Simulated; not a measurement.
# AlGaHO+ (singlet): trial inputs and their diagnosis, part 2 of 2

Gaussian basis; the settings change from run to run. Earlier steps stand in the parts before.

**3. Try 2**

in.yaml reads:

```yaml
crystal:
  periodic: [false, false, false]
  atoms:
    - {symbol: Ga, position_ang: [-0.000005, -0.351711, 2.144503]}
    - {symbol: Al, position_ang: [-0.000020, -0.216546, -0.572581]}
    - {symbol: O, position_ang: [0.000006, -0.465800, -2.160587]}
    - {symbol: H, position_ang: [0.000019, 1.034057, 0.588665]}
basis:
  gaussian: {orbitals: cc-pVDZ}
total_charge: 1
magnetization: {spin_polarized: true, initial_magnetization: 0}
correlation: {method: ccsd_t, electrons: outside_noble_gas}
scf: {lower_state_search: full}
symmetry: c1
```

Started as:

```bash
$ dft run in.yaml --threads 1 --pin off --events-out ev --progress --plain --max-ram 2393MiB
```

The log of the run:

```text
Error: YAML parse error: error: line 14 column 1: unknown field `symmetry`, expected one of crystal, accuracy, basis, kpoints, hamiltonian, magnetization, projection, total_charge, correlation, batch, efield, external_charges, scf, relax, neb, saddle, md, ramp, phonons, dielectric, real_time, elastic, magnetic_configurations, gw, evaluate, workflow, output, checkpoint, execution
  --> <input>:14:1
   |
12 | correlation: {method: ccsd_t, electrons: outside_noble_gas}
13 | scf: {lower_state_search: full}
14 | symmetry: c1
   | ^ unknown field `symmetry`, expected one of crystal, accuracy, basis, kpoints, hamiltonian, magnetization, projection, total_charge, correlation, batch, efield, external_charges, scf, relax, neb, saddle, md, ramp, phonons, dielectric, real_time, elastic, magnetic_configurations, gw, evaluate, workflow, output, checkpoint, execution
```

Run time: 0.03 s. Hardware: 1 thread of Arm Neoverse V1, shared host.

What is wrong: The run was refused. The input holds a key that the program doesn't read here. To mend it, remove it or spell it as the reference does.

**4. Try 3**

in.yaml reads:

```yaml
crystal:
  periodic: [false, false, false]
  atoms:
    - {symbol: Ga, position_ang: [-0.000005, -0.351711, 2.144503]}
    - {symbol: Al, position_ang: [-0.000020, -0.216546, -0.572581]}
    - {symbol: O, position_ang: [0.000006, -0.465800, -2.160587]}
    - {symbol: H, position_ang: [0.000019, 1.034057, 0.588665]}
basis:
  gaussian: {orbitals: cc-pVDZ, point_charges: [{charge: 1.00, position_ang: [4.506, -0.026, -0.874]}]}
total_charge: 1
magnetization: {spin_polarized: true, initial_magnetization: 1}
correlation: {method: mp2, electrons: valence}
```

The command is unchanged.

The log of the run:

```text
Error: a molecule whose nuclei and cores have a total charge of 53 cannot have a net charge of 1 together with 1 unpaired electrons
```

It took 0.03 s on 1 thread of Arm Neoverse V1, shared host.

What is wrong: The run was refused. The number of unpaired electrons doesn't fit the electron count. Cure: make charge and initial_magnetization agree.

**5. Try 4**

in.yaml reads:

```yaml
crystal:
  periodic: [false, false, false]
  atoms:
    - {symbol: Ga, position_ang: [-0.000005, -0.351711, 2.144503]}
    - {symbol: Al, position_ang: [-0.000020, -0.216546, -0.572581]}
    - {symbol: O, position_ang: [0.000006, -0.465800, -2.160587]}
    - {symbol: H, position_ang: [0.000019, 1.034057, 0.588665]}
basis:
  gaussian: {orbitals: def2-mTZVP}
total_charge: 1
hamiltonian: {xc: r2scan}
correlation: {method: sc_nevpt2, electrons: valence, active_space: {window: {electrons: 2, orbitals: 2}}}
```

The command is unchanged.

The log of the run:

```text
Error: invalid value for `correlation.active_space`: it starts from restricted Hartree–Fock orbitals; set hamiltonian.xc: hf without magnetization.spin_polarized
```

Run time: 0.03 s. Hardware: 1 thread of Arm Neoverse V1, shared host.

Diagnosis: The run was refused. An active space is asked on a functional's orbitals. Fix: start from Hartree-Fock.

**6. Summary**

The summary covers parts 1 to 2.

```tsv
try	level	ended	cause	time
1	CCSDT on UHF/STO-3G	not converged	not converged in 300 cycles: update norm 2.483e-5, energy change -4.134e-6 eV	6.5 s
2	CCSD(T) on UHF/cc-pVDZ	refused	the input holds a key that the program doesn't read here	0.03 s
3	MP2 on UHF/cc-pVDZ	refused	the number of unpaired electrons doesn't fit the electron count	0.03 s
4	NEVPT2(2,2)/def2-mTZVP	refused	an active space is asked on a functional's orbitals	0.03 s
```

1 not converged, 3 refused.
